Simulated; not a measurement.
# ScRe2: the cost of one run

Program: an electronic-structure code. Level of theory: DFT PBE, scalar-relativistic, plane waves, PAW. These are calculated values, not measurements.

## Step 1: The starting structure

The structure is hexagonal, space group P6/mmm (No. 191). The conventional cell has a = 3.770 Å, b = 3.770 Å, c = 4.070 Å, α = 90.00°, β = 90.00°, γ = 120.00°. Around Sc (site symmetry 6/mmm) lie 12 Re at 2.98 Å. Around Re (site symmetry -6m2) lie 3 Re at 2.18 Å.

Coordinates:

```
Sc Re
1.0
     3.76983    0.00000    0.00000
    -1.88491    3.26477    0.00000
     0.00000    0.00000    4.07041
Sc Re
1 2
Direct
  0.00000 0.00000 0.00000
  0.33333 0.66667 0.50000
  0.66667 0.33333 0.50000
```

This is candidate A: AlB2 type (P6/mmm, No. 191).

(A quick probe on a coarse mesh, which set the mesh and smearing, is not shown.)

## Step 3: A loose first relaxation (candidate A)

Input file input.yaml:

```yaml
crystal:
  lattice:
    - [3.7698276042, 0.0, 0.0]
    - [-1.8849138021, 3.2647664732, 0.0]
    - [0.0, 0.0, 4.070411865]
  atoms:
    - { symbol: Sc, position: [0.0, 0.0, 0.0] }
    - { symbol: Re, position: [0.3333333333, 0.6666666667, 0.5] }
    - { symbol: Re, position: [0.6666666667, 0.3333333333, 0.5] }
basis:
  ecutwfc: 420
kpoints:
  mp_grid: { grid: [6, 6, 4] }
hamiltonian:
  xc: pbe
scf:
  occupations: { method: gaussian, width: 0.1 }
  lower_state_search: "off"
output:
  forces: true
  stress: true
  eigenvalues: true
relax:
  adjacent_minimum: "off"
  f_tol: 0.04
  max_steps: 70
  cell: { stress_tol: 0.4 }
```

The run is started by

```sh
dft run input.yaml --threads 1 --pin off --max-ram 2560MiB --backend cpu --events-out ev --progress --plain --runs-dir out
```

**Question.** How long does this run take on 1 thread of Arm Neoverse V2, shared host, and how much memory does it need?

About 11 s, with a peak of 0.34 GiB.
